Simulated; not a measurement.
# HF: one candidate structure, part 2 of 4

Where does HF go from the start given, wurtzite type (P6_3mc, No. 186)?

DFT PBE, scalar-relativistic, plane waves, PAW.

## 3. Rough relaxation on the coarse mesh (candidate A)

Contents of input.yaml:

```yaml
crystal:
  lattice:
    - [3.0798635613, 0.0, 0.0]
    - [-1.5399317806, 2.6672400843, 0.0]
    - [0.0, 0.0, 4.9322952836]
  atoms:
    - { symbol: H, position: [0.3333333333, 0.6666666667, 0.0] }
    - { symbol: H, position: [0.6666666667, 0.3333333333, 0.5] }
    - { symbol: F, position: [0.3333333333, 0.6666666667, 0.3821] }
    - { symbol: F, position: [0.6666666667, 0.3333333333, 0.8821] }
basis:
  ecutwfc: 420
kpoints:
  mp_grid: { grid: [6, 6, 4] }
hamiltonian:
  xc: pbe
scf:
  occupations: { method: gaussian, width: 0.1 }
  lower_state_search: "off"
output:
  forces: true
  stress: true
  eigenvalues: true
relax:
  adjacent_minimum: "off"
  f_tol: 0.04
  max_steps: 70
  cell: { stress_tol: 0.4 }
```

Run with:

```console
$ dft run input.yaml --threads 1 --pin off --max-ram 2560MiB --backend cpu --events-out ev --progress --plain --runs-dir out
```

Output:

```text
Warning: RAYON_NUM_THREADS=1 ignored (pool sized by the plan → 1); use --threads N
Engine: dft, aarch64-unknown-linux-gnu
Pseudopotentials: kind: paw
Pseudopotential: H, paw, valence charge 1, recommended cutoff 420 eV (normal), H.paw
Pseudopotential: F, paw, valence charge 7, recommended cutoff 420 eV (normal), F.paw
Functional definition: PBE
  parameter kappa = 0.804
  parameter beta = 0.06672455060314922
  exchange = pbe_x(kappa = kappa, mu = beta*pi^2/3)
  correlation = pbe_c(beta = beta)
Crystal: 4 atoms, lattice volume = 40.518 Å³
Basis set: ecut = 420 eV, 785 PW (Γ), exchange–correlation on 48×48×72 points (8 copies of the dense FFT grid, shifted against one another)
Bands: 12, of which v1, the nominal top of the filled ones, is band 8 counted from 1 (7 counted from 0)
Symmetry: 12 space group operations
Space group: P63mc (ITA 186), of the structure as read, at distance tolerance 3.4e-5 Å
k-points: 21 of 144 (time reversal used)
Non-local potential: H, projectors of the file, l = 0: 2, l = 1: 1
Non-local potential: F, projectors of the file, l = 0: 2, l = 1: 2, l = 2: 1
PAW form: soft (Blöchl's): semilocal exchange-correlation on the pseudo side does not see the compensation charge
PAW one-centre angular grid: H, 110 points (default); XC on 64 Gauss nodes
PAW one-centre angular grid: F, 110 points (default); XC on 64 Gauss nodes
Initial density: superposition of atomic densities (neutral atoms: chi_scale 0, normalization atom), corrected by the library's trained network
Initial wavefunctions: pseudopotential atomic-orbital guess
Functional: x = pbe(κ = 0.804, μ = 0.2195149727645171), c = pbe(β = 0.06672455060314922)
SCF iter   1: F=—  HF=-1643.850164 eV  |F-HF|=—  |Δ(HF+E_count)|=         —  Δρ=4.81e-3  dr2=7.02e-3  ethr=1.77e-3  ⟨swp⟩=4.7  Hψ=1271  notcnv=0
preconditioner: auto → none  [insulator: Δε(μ)=1.966 eV  Ē_g=15.243 eV  σ=0.100 eV  W_gap=1.00  n_scr=2 (ndim 8)  ℏωp=23.3 eV  f_vac=0.094  D(μ)=0.00/eV (n_scr^D=0)  ε∞_Penn≈3.3]
SCF iter   2: F=—  HF=-1643.855949 eV  |F-HF|=—  |Δ(HF+E_count)|=   5.78e-3  Δρ=3.98e-3  dr2=3.57e-3  ethr=4.39e-5  ⟨swp⟩=2.6  Hψ=635  notcnv=0
SCF iter   3: F=—  HF=-1643.856410 eV  |F-HF|=—  |Δ(HF+E_count)|=   4.61e-4  Δρ=1.34e-3  dr2=3.80e-4  ethr=2.23e-5  ⟨swp⟩=2.4  Hψ=419  notcnv=0
SCF iter   4: F=—  HF=-1643.858173 eV  |F-HF|=—  |Δ(HF+E_count)|=   1.76e-3  Δρ=1.88e-4  dr2=6.16e-6  ethr=2.38e-6  ⟨swp⟩=2.5  Hψ=443  notcnv=0
SCF iter   5: F=—  HF=-1643.858208 eV  |F-HF|=—  |Δ(HF+E_count)|=   3.49e-5  Δρ=2.00e-5  dr2=7.57e-8  ethr=3.85e-8  ⟨swp⟩=2.5  Hψ=401  notcnv=0
SCF iter   6: F=-1643.858208 eV  HF=-1643.858208 eV  |F-HF|=1.78e-9  |Δ(HF+E_count)|=   3.62e-7  Δρ=1.60e-6  dr2=8.83e-10  ethr=4.73e-10  ⟨swp⟩=2.1  Hψ=920  notcnv=0
SCF 1 converged in 6 iterations: F = -1643.858208 eV  dr2 = 8.83e-10
relax step   1: F+E_penalty+E_count = -1643.85820797 eV  Δ(F+E_penalty+E_count) = +0.000e0 eV  max|allowed force component| = 3.892e-2 eV/Å  Δτ_max = 0.0000 Å  P = -23.973 GPa  Ω = 40.518 Å³  (6 SCF iters, dr2 threshold 1.00e-7 eV, accepted)
Crystal: 4 atoms, lattice volume = 35.060 Å³
Basis set: ecut = 420 eV, 687 PW (Γ), exchange–correlation on 48×48×72 points (8 copies of the dense FFT grid, shifted against one another)
Initial density: handed on by an earlier stage of this run
Initial wavefunctions: those handed on with the density
iter 1 solved again at ethr=1.50e-4 eV; its pass at ethr=3.10e-3 eV (dr2=2.41e-2 eV) is discarded
SCF iter   1: F=—  HF=-1644.712039 eV  |F-HF|=—  |Δ(HF+E_count)|=         —  Δρ=1.01e-2  dr2=2.40e-2  ethr=1.50e-4  ⟨swp⟩=1.0  Hψ=1719  notcnv=0
preconditioner: auto → none  [insulator: Δε(μ)=2.598 eV  Ē_g=16.351 eV  σ=0.100 eV  W_gap=1.00  n_scr=2 (ndim 8)  ℏωp=25.1 eV  f_vac=0.041  D(μ)=0.00/eV (n_scr^D=0)  ε∞_Penn≈3.4]
SCF iter   2: F=—  HF=-1644.709951 eV  |F-HF|=—  |Δ(HF+E_count)|=   2.09e-3  Δρ=7.05e-3  dr2=1.08e-2  ethr=1.50e-4  ⟨swp⟩=2.2  Hψ=489  notcnv=0
SCF iter   3: F=—  HF=-1644.707385 eV  |F-HF|=—  |Δ(HF+E_count)|=   2.57e-3  Δρ=1.18e-3  dr2=2.11e-4  ethr=6.76e-5  ⟨swp⟩=2.6  Hψ=419  notcnv=0
SCF iter   4: F=—  HF=-1644.707729 eV  |F-HF|=—  |Δ(HF+E_count)|=   3.43e-4  Δρ=3.25e-5  dr2=1.93e-7  ethr=1.32e-6  ⟨swp⟩=2.8  Hψ=452  notcnv=0
SCF iter   5: F=-1644.707730 eV  HF=-1644.707730 eV  |F-HF|=2.23e-8  |Δ(HF+E_count)|=   5.81e-7  Δρ=7.12e-6  dr2=5.92e-9  ethr=1.21e-9  ⟨swp⟩=5.0  Hψ=1095  notcnv=0
SCF 2 converged in 5 iterations: F = -1644.707730 eV  dr2 = 5.92e-9
relax step   2: F+E_penalty+E_count = -1644.70772954 eV  Δ(F+E_penalty+E_count) = -8.495e-1 eV  max|allowed force component| = 2.026e-2 eV/Å  Δτ_max = 0.0037 Å  P = -24.198 GPa  Ω = 35.060 Å³  energy of the carried Pulay correction = +2.452e-2 eV  (5 SCF iters, dr2 threshold 4.00e-7 eV, accepted)
Crystal: 4 atoms, lattice volume = 30.137 Å³
Basis set: ecut = 420 eV, 591 PW (Γ), exchange–correlation on 48×48×72 points (8 copies of the dense FFT grid, shifted against one another)
iter 1 solved again at ethr=1.87e-4 eV; its pass at ethr=3.10e-3 eV (dr2=3.00e-2 eV) is discarded
SCF iter   1: F=—  HF=-1645.468221 eV  |F-HF|=—  |Δ(HF+E_count)|=         —  Δρ=1.22e-2  dr2=3.00e-2  ethr=1.87e-4  ⟨swp⟩=1.0  Hψ=1756  notcnv=0
preconditioner: auto → none  [insulator: Δε(μ)=3.255 eV  Ē_g=17.563 eV  σ=0.100 eV  W_gap=1.00  n_scr=2 (ndim 8)  ℏωp=27.1 eV  f_vac=0.021  D(μ)=0.00/eV (n_scr^D=0)  ε∞_Penn≈3.4]
SCF iter   2: F=—  HF=-1645.463810 eV  |F-HF|=—  |Δ(HF+E_count)|=   4.41e-3  Δρ=7.16e-3  dr2=8.84e-3  ethr=1.87e-4  ⟨swp⟩=2.2  Hψ=486  notcnv=0
SCF iter   3: F=—  HF=-1645.461663 eV  |F-HF|=—  |Δ(HF+E_count)|=   2.15e-3  Δρ=1.29e-3  dr2=3.19e-4  ethr=5.52e-5  ⟨swp⟩=2.5  Hψ=408  notcnv=0
SCF iter   4: F=—  HF=-1645.461981 eV  |F-HF|=—  |Δ(HF+E_count)|=   3.18e-4  Δρ=5.61e-5  dr2=5.76e-7  ethr=1.99e-6  ⟨swp⟩=2.8  Hψ=432  notcnv=0
SCF iter   5: F=-1645.461983 eV  HF=-1645.461983 eV  |F-HF|=3.30e-8  |Δ(HF+E_count)|=   1.52e-6  Δρ=9.45e-6  dr2=9.84e-9  ethr=2.50e-9  ⟨swp⟩=6.0  Hψ=1168  notcnv=0
SCF 3 converged in 5 iterations: F = -1645.461983 eV  dr2 = 9.84e-9
relax step   3: F+E_penalty+E_count = -1645.46198260 eV  Δ(F+E_penalty+E_count) = -7.543e-1 eV  max|allowed force component| = 3.274e-2 eV/Å  Δτ_max = 0.0007 Å  P = -22.510 GPa  Ω = 30.137 Å³  energy of the carried Pulay correction = +4.991e-2 eV  (5 SCF iters, dr2 threshold 4.00e-7 eV, accepted)
[... from here on, the SCF cycles and remarks between the steps are left out ...]
relax step   4: F+E_penalty+E_count = -1646.03435684 eV  Δ(F+E_penalty+E_count) = -5.724e-1 eV  max|allowed force component| = 1.930e-1 eV/Å  Δτ_max = 0.0075 Å  P = -16.109 GPa  Ω = 25.818 Å³  energy of the carried Pulay correction = +7.528e-2 eV  (6 SCF iters, dr2 threshold 4.00e-7 eV, accepted)
relax step   5: F+E_penalty+E_count = -1646.39217491 eV  Δ(F+E_penalty+E_count) = -3.578e-1 eV  max|allowed force component| = 7.377e-1 eV/Å  Δτ_max = 0.0479 Å  P = -6.182 GPa  Ω = 23.166 Å³  energy of the carried Pulay correction = +9.247e-2 eV  (6 SCF iters, dr2 threshold 4.00e-7 eV, accepted)
relax step   6: F+E_penalty+E_count = -1646.88613973 eV  Δ(F+E_penalty+E_count) = -4.940e-1 eV  max|allowed force component| = 6.736e-1 eV/Å  Δτ_max = 0.1199 Å  P = +14.220 GPa  Ω = 20.925 Å³  energy of the carried Pulay correction = +1.080e-1 eV  (6 SCF iters, dr2 threshold 4.00e-7 eV, accepted)
relax step   7: F+E_penalty+E_count = -1647.19618411 eV  Δ(F+E_penalty+E_count) = -3.100e-1 eV  max|allowed force component| = 1.754e-1 eV/Å  Δτ_max = 0.0920 Å  P = +9.860 GPa  Ω = 22.173 Å³  energy of the carried Pulay correction = +9.902e-2 eV  (5 SCF iters, dr2 threshold 4.00e-7 eV, accepted)
relax step   8: F+E_penalty+E_count = -1647.31664319 eV  Δ(F+E_penalty+E_count) = -1.205e-1 eV  max|allowed force component| = 4.106e-2 eV/Å  Δτ_max = 0.0337 Å  P = +3.947 GPa  Ω = 23.692 Å³  energy of the carried Pulay correction = +8.854e-2 eV  (5 SCF iters, dr2 threshold 4.00e-7 eV, accepted)
relax step   9: F+E_penalty+E_count = -1647.38467858 eV  Δ(F+E_penalty+E_count) = -6.804e-2 eV  max|allowed force component| = 9.896e-2 eV/Å  Δτ_max = 0.0071 Å  P = +3.754 GPa  Ω = 24.598 Å³  energy of the carried Pulay correction = +8.244e-2 eV  (5 SCF iters, dr2 threshold 4.00e-7 eV, accepted)
relax step  10: F+E_penalty+E_count = -1647.42365469 eV  Δ(F+E_penalty+E_count) = -3.898e-2 eV  max|allowed force component| = 3.810e-2 eV/Å  Δτ_max = 0.0083 Å  P = +1.223 GPa  Ω = 25.879 Å³  energy of the carried Pulay correction = +7.414e-2 eV  (6 SCF iters, dr2 threshold 4.00e-7 eV, accepted)
relax step  11: F+E_penalty+E_count = -1647.42863684 eV  Δ(F+E_penalty+E_count) = -4.982e-3 eV  max|allowed force component| = 5.607e-4 eV/Å  Δτ_max = 0.0045 Å  P = -0.023 GPa  Ω = 26.682 Å³  energy of the carried Pulay correction = +6.908e-2 eV  (4 SCF iters, dr2 threshold 4.00e-7 eV, accepted)
relax step  12: F+E_penalty+E_count = -1647.44924998 eV  Δ(F+E_penalty+E_count) = -2.061e-2 eV  max|allowed force component| = 5.338e-4 eV/Å  Δτ_max = 0.0000 Å  P = +0.747 GPa  Ω = 26.682 Å³  stress off target by 3.78e0 GPa  SCF on the basis re-selected at this cell (its energy is not comparable with the rows above)  (6 SCF iters)
relax step  13: F+E_penalty+E_count = -1647.45872708 eV  Δ(F+E_penalty+E_count) = -9.477e-3 eV  max|allowed force component| = 2.206e-3 eV/Å  Δτ_max = 0.0003 Å  P = +0.467 GPa  Ω = 27.415 Å³  energy of the carried Pulay correction = -5.366e-3 eV  (4 SCF iters, dr2 threshold 4.00e-7 eV, accepted)
relax step  14: F+E_penalty+E_count = -1647.45755105 eV  Δ(F+E_penalty+E_count) = +1.176e-3 eV  max|allowed force component| = 3.278e-3 eV/Å  Δτ_max = 0.0006 Å  P = -0.096 GPa  Ω = 28.022 Å³  energy of the carried Pulay correction = -9.681e-3 eV  (4 SCF iters, dr2 threshold 4.00e-7 eV, accepted)
relax step  15: F+E_penalty+E_count = -1647.47705335 eV  Δ(F+E_penalty+E_count) = -1.950e-2 eV  max|allowed force component| = 3.291e-3 eV/Å  Δτ_max = 0.0000 Å  P = +1.033 GPa  Ω = 28.022 Å³  stress off target by 2.14e0 GPa  SCF on the basis re-selected at this cell (its energy is not comparable with the rows above)  (5 SCF iters)
relax step  16: F+E_penalty+E_count = -1647.47900886 eV  Δ(F+E_penalty+E_count) = -1.956e-3 eV  max|allowed force component| = 3.273e-3 eV/Å  Δτ_max = 0.0007 Å  P = +0.267 GPa  Ω = 28.775 Å³  energy of the carried Pulay correction = -4.868e-3 eV  (5 SCF iters, dr2 threshold 4.00e-7 eV, accepted)
relax step  17: F+E_penalty+E_count = -1647.47567612 eV  Δ(F+E_penalty+E_count) = +3.333e-3 eV  max|allowed force component| = 1.619e-4 eV/Å  Δτ_max = 0.0003 Å  P = -0.139 GPa  Ω = 29.369 Å³  energy of the carried Pulay correction = -8.771e-3 eV  (4 SCF iters, dr2 threshold 4.00e-7 eV, accepted)
relax step  18: F+E_penalty+E_count = -1647.47766563 eV  Δ(F+E_penalty+E_count) = -1.990e-3 eV  max|allowed force component| = 2.818e-4 eV/Å  Δτ_max = 0.0000 Å  P = +0.010 GPa  Ω = 29.132 Å³  energy of the carried Pulay correction = -7.204e-3 eV  (4 SCF iters, dr2 threshold 4.00e-7 eV, accepted)
relax step  19: F+E_penalty+E_count = -1647.48904720 eV  Δ(F+E_penalty+E_count) = -1.138e-2 eV  max|allowed force component| = 2.836e-4 eV/Å  Δτ_max = 0.0000 Å  P = +0.689 GPa  Ω = 29.132 Å³  stress off target by 1.35e0 GPa  SCF on the basis re-selected at this cell (its energy is not comparable with the rows above)  (5 SCF iters)
relax step  20: F+E_penalty+E_count = -1647.48866186 eV  Δ(F+E_penalty+E_count) = +3.853e-4 eV  max|allowed force component| = 1.133e-4 eV/Å  Δτ_max = 0.0000 Å  P = +0.334 GPa  Ω = 29.749 Å³  energy of the carried Pulay correction = -4.168e-3 eV  (5 SCF iters, dr2 threshold 4.00e-7 eV, accepted)
relax step  21: F+E_penalty+E_count = -1647.48520046 eV  Δ(F+E_penalty+E_count) = +3.461e-3 eV  max|allowed force component| = 1.326e-5 eV/Å  Δτ_max = 0.0000 Å  P = -0.042 GPa  Ω = 30.314 Å³  energy of the carried Pulay correction = -8.580e-3 eV  (5 SCF iters, dr2 threshold 4.00e-7 eV, accepted)
relax step  22: F+E_penalty+E_count = -1647.49694303 eV  Δ(F+E_penalty+E_count) = -1.174e-2 eV  max|allowed force component| = 1.330e-5 eV/Å  Δτ_max = 0.0000 Å  P = +0.275 GPa  Ω = 30.314 Å³  stress off target by 8.46e-1 GPa  SCF on the basis re-selected at this cell (its energy is not comparable with the rows above)  (5 SCF iters)
relax step  23: F+E_penalty+E_count = -1647.49496980 eV  Δ(F+E_penalty+E_count) = +1.973e-3 eV  max|allowed force component| = 8.846e-7 eV/Å  Δτ_max = 0.0000 Å  P = +0.083 GPa  Ω = 30.953 Å³  energy of the carried Pulay correction = -4.207e-3 eV  (4 SCF iters, dr2 threshold 4.00e-7 eV, accepted)
relax step  24: F+E_penalty+E_count = -1647.49321990 eV  Δ(F+E_penalty+E_count) = +1.750e-3 eV  max|allowed force component| = 6.056e-7 eV/Å  Δτ_max = 0.0000 Å  P = -0.015 GPa  Ω = 31.216 Å³  energy of the carried Pulay correction = -6.131e-3 eV  (5 SCF iters, accepted)
relax step  25: F+E_penalty+E_count = -1647.50049823 eV  Δ(F+E_penalty+E_count) = -7.278e-3 eV  max|allowed force component| = 1.007e-6 eV/Å  Δτ_max = 0.0000 Å  P = +0.168 GPa  Ω = 31.216 Å³  stress off target by 5.50e-1 GPa  SCF on the basis re-selected at this cell (its energy is not comparable with the rows above)  (5 SCF iters)
relax step  26: F+E_penalty+E_count = -1647.49863419 eV  Δ(F+E_penalty+E_count) = +1.864e-3 eV  max|allowed force component| = 7.018e-7 eV/Å  Δτ_max = 0.0000 Å  P = +0.053 GPa  Ω = 31.676 Å³  energy of the carried Pulay correction = -2.939e-3 eV  (4 SCF iters, dr2 threshold 4.00e-7 eV, accepted)
relax step  27: F+E_penalty+E_count = -1647.50204150 eV  Δ(F+E_penalty+E_count) = -3.407e-3 eV  max|allowed force component| = 7.760e-7 eV/Å  Δτ_max = 0.0000 Å  P = +0.139 GPa  Ω = 31.676 Å³  stress off target by 4.56e-1 GPa  SCF on the basis re-selected at this cell (its energy is not comparable with the rows above)  (4 SCF iters)
relax step  28: F+E_penalty+E_count = -1647.49984059 eV  Δ(F+E_penalty+E_count) = +2.201e-3 eV  max|allowed force component| = 2.894e-7 eV/Å  Δτ_max = 0.0000 Å  P = +0.034 GPa  Ω = 32.163 Å³  energy of the carried Pulay correction = -3.069e-3 eV  (4 SCF iters, dr2 threshold 4.00e-7 eV, accepted)
iter 1 solved again at ethr=1.12e-7 eV; its pass at ethr=3.10e-3 eV (dr2=1.79e-5 eV) is discarded
SCF iter   1: F=—  HF=-1647.503096 eV  |F-HF|=—  |Δ(HF+E_count)|=         —  Δρ=2.65e-4  dr2=2.84e-6  ethr=1.12e-7  ⟨swp⟩=2.4  Hψ=1929  notcnv=0
preconditioner: auto → none  [insulator: Δε(μ)=6.447 eV  Ē_g=19.993 eV  σ=0.100 eV  W_gap=1.00  n_scr=4 (ndim 8)  ℏωp=26.2 eV  f_vac=0.272  D(μ)=0.00/eV (n_scr^D=0)  ε∞_Penn≈2.7]
SCF iter   2: F=—  HF=-1647.503203 eV  |F-HF|=—  |Δ(HF+E_count)|=   1.07e-4  Δρ=1.17e-4  dr2=7.08e-7  ethr=1.78e-8  ⟨swp⟩=2.0  Hψ=394  notcnv=0
SCF iter   3: F=—  HF=-1647.503234 eV  |F-HF|=—  |Δ(HF+E_count)|=   3.07e-5  Δρ=4.71e-5  dr2=1.18e-7  ethr=4.42e-9  ⟨swp⟩=2.6  Hψ=376  notcnv=0
SCF iter   4: F=-1647.503238 eV  HF=-1647.503238 eV  |F-HF|=1.85e-8  |Δ(HF+E_count)|=   4.27e-6  Δρ=3.39e-6  dr2=8.13e-10  ethr=1.60e-11  ⟨swp⟩=3.0  Hψ=995  notcnv=0
SCF 29 converged in 4 iterations: F = -1647.503238 eV  dr2 = 8.13e-10
relax step  29: F+E_penalty+E_count = -1647.50323790 eV  Δ(F+E_penalty+E_count) = -3.397e-3 eV  max|allowed force component| = 5.376e-7 eV/Å  Δτ_max = 0.0000 Å  P = +0.110 GPa  Ω = 32.163 Å³  stress off target by 3.52e-1 GPa  SCF on the basis re-selected at this cell (its energy is not comparable with the rows above)  (4 SCF iters)
basis re-selected at this cell: Δ(F+E_penalty+E_count) = -3.397e-3 eV, ΔP = +0.075 GPa vs the last step (what re-selecting the basis moved, of the pressure what is left beyond the Pulay correction that the steps carried, after the strain that the cell walked since its last selection, with what the two solves' SCF thresholds leave and, on support functions, any second-order correction that the steps lacked; it is no measure of the basis error at this ecutwfc). This SCF's stress stands 3.52e-1 GPa from its target on what of the cell is left free (relax.cell.stress_tol is 4.00e-1 GPa) and its largest allowed force component is 5.38e-7 eV/Å (relax.f_tol is 4.00e-2 eV/Å): within both
SCF converged after 4 iterations
Free energy (F): -1647.503238 eV
Harris-Foulkes:  -1647.503238 eV  (|F-HF|=1.85e-8)
Internal energy: -1647.503238 eV  (E = F + TS)
E sigma→0 (E₀):  -1647.503238 eV
Fermi energy:    1.365306 eV
--- Per-component energies (eV) ---
  E_band       = -143.786974
  E_kinetic    = 435.292254
  E_local      = -1450.192804  (includes V_loc(G=0)·N_el)
  E_nonlocal   = 149.322627
  E_hartree    = 540.133040
  E_xc         = -175.708646
  E_vxc        = -225.565838  (∫ρ·V_xc dr)
  E_paw        = -401.725804  (= ΣΔE_a)
  E_vpaw       = -132.912284  (= ΣTr[D̂ρ^β])
  E_aug_tail   = 0.002943  (compensation charges beyond the density's cutoff)
  E_ewald      = -744.626848
  E_smearing   = -0.000000  (= −TS)
  E_closure    = -0.000000  (closes the sum)
  Σ components = -1647.503238   (vs F -1647.503238, Δ=0.00e0)
--- Forces (eV/Å), atoms counted from 1 ---
  atom   1  H      0.00000000    -0.00000000     0.00000458
  atom   2  H     -0.00000000     0.00000000     0.00000458
  atom   3  F     -0.00000000     0.00000000     0.00000351
  atom   4  F      0.00000000    -0.00000000     0.00000351
  max |Σ_I F_I| component: 1.62e-5 eV/Å
--- Stress (GPa, compression-positive) ---
       -0.011779       0.000000      -0.000000
        0.000000      -0.011779       0.000000
       -0.000000       0.000000       0.352155
  P = ⅓ Tr σ = 0.1095 GPa (1.095 kbar)
--- Band table (eV; the first three rows and the last of 21) ---
  k-point 0: bands = ["-24.2963", "-24.2428", "-4.8519", "-3.9801", "-1.8647", "-1.8647", "-1.8593", "-1.8593", "4.5870", "6.3050", "9.5250", "10.5633"]
  k-point 1: bands = ["-24.2885", "-24.2507", "-4.7363", "-4.1217", "-1.8638", "-1.8638", "-1.8595", "-1.8595", "4.8309", "6.0328", "9.7016", "10.4239"]
  k-point 2: bands = ["-24.2697", "-24.2697", "-4.4431", "-4.4431", "-1.8617", "-1.8617", "-1.8617", "-1.8617", "5.4195", "5.4195", "10.0786", "10.0786"]
  k-point 20: bands = ["-21.8531", "-21.8531", "-8.0074", "-8.0074", "-5.2725", "-5.2725", "-2.5740", "-2.5740", "11.5191", "11.5191", "16.2053", "16.2053"]
--- Relaxed structure (22 steps of the walk, 22 accepted, 7 SCFs on fresh bases) ---
  F+E_penalty+E_count = -1647.50323790 eV   max|allowed force component| = 5.376e-7 eV/Å   (the final SCF, on the basis selected at the relaxed cell)
  cell:  # Å, volume = 32.1631 Å³
    - [2.3498575105910575, -2.2025190147455015e-11, 9.210639953216339e-34]
    - [-1.1749287552764545, 2.0350362994565288, 1.5336300485427031e-33]
    - [-1.4750522254261657e-33, 3.2036290520974537e-33, 6.725800157450664]
  atoms:
    - { symbol: H, position: [0.3333333333333333, 0.6666666666666665, -0.05895004301917855] }
    - { symbol: H, position: [0.6666666666666665, 0.33333333333333326, 0.4410499569808214] }
    - { symbol: F, position: [0.3333333333333333, 0.6666666666666665, 0.4410500430191786] }
    - { symbol: F, position: [0.6666666666666665, 0.33333333333333326, 0.9410500430191785] }
```

It took 34 s on 1 thread of Arm Neoverse V1, shared host; peak memory 0.28 GiB.

Step by step:

| step | energy from step 1 (eV/cell) | largest force component (eV/Å) | pressure (GPa) | volume (Å³) |
| --- | --- | --- | --- | --- |
| 1 | 0.0000 | 0.0389 | -23.97 | 40.52 |
| 2 | -0.8495 | 0.0203 | -24.20 | 35.06 |
| 3 | -1.6038 | 0.0327 | -22.51 | 30.14 |
| 4 | -2.1761 | 0.1930 | -16.11 | 25.82 |
| 5 | -2.5340 | 0.7377 | -6.18 | 23.17 |
| 6 | -3.0279 | 0.6736 | 14.22 | 20.93 |
| 7 | -3.3380 | 0.1754 | 9.86 | 22.17 |
| 8 | -3.4584 | 0.0411 | 3.95 | 23.69 |
| 9 | -3.5265 | 0.0990 | 3.75 | 24.60 |
| 10 | -3.5654 | 0.0381 | 1.22 | 25.88 |
| 11 | -3.5704 | 0.0006 | -0.02 | 26.68 |
| 12 | -3.5910 | 0.0005 | 0.75 | 26.68 |
| 13 | -3.6005 | 0.0022 | 0.47 | 27.41 |
| 14 | -3.5993 | 0.0033 | -0.10 | 28.02 |
| 15 | -3.6188 | 0.0033 | 1.03 | 28.02 |
| 16 | -3.6208 | 0.0033 | 0.27 | 28.77 |
| 17 | -3.6175 | 0.0002 | -0.14 | 29.37 |
| 18 | -3.6195 | 0.0003 | 0.01 | 29.13 |
| 19 | -3.6308 | 0.0003 | 0.69 | 29.13 |
| 20 | -3.6305 | 0.0001 | 0.33 | 29.75 |
| 21 | -3.6270 | 0.0000 | -0.04 | 30.31 |
| 22 | -3.6387 | 0.0000 | 0.28 | 30.31 |
| 23 | -3.6368 | 0.0000 | 0.08 | 30.95 |
| 24 | -3.6350 | 0.0000 | -0.01 | 31.22 |
| 25 | -3.6423 | 0.0000 | 0.17 | 31.22 |
| 26 | -3.6404 | 0.0000 | 0.05 | 31.68 |
| 27 | -3.6438 | 0.0000 | 0.14 | 31.68 |
| 28 | -3.6416 | 0.0000 | 0.03 | 32.16 |
| 29 | -3.6450 | 0.0000 | 0.11 | 32.16 |

Step 1 is the start. Steps 12, 15, 19, 22, 25, 27, 29 each repeat the geometry before them on a plane-wave basis chosen anew, so the energy can jump there without any move. The walk judges its steps with a correction for the finite basis (Pulay term) that this column leaves out, so accepted steps can climb here and lower ones be refused.

|  | before | after | change |
| --- | --- | --- | --- |
| a (Å) | 3.080 | 2.350 | -23.7 % |
| b (Å) | 3.080 | 2.350 | -23.7 % |
| c (Å) | 4.932 | 6.726 | +36.4 % |
| volume (Å³/atom) | 10.13 | 8.04 | -20.6 % |
| shortest distance (Å) | 1.871 | 1.357 | -27.5 % |
| space group (0.01 Å) | P6_3mc | P6_3/mmc | changed |

(Continued in part 3 of 4.)
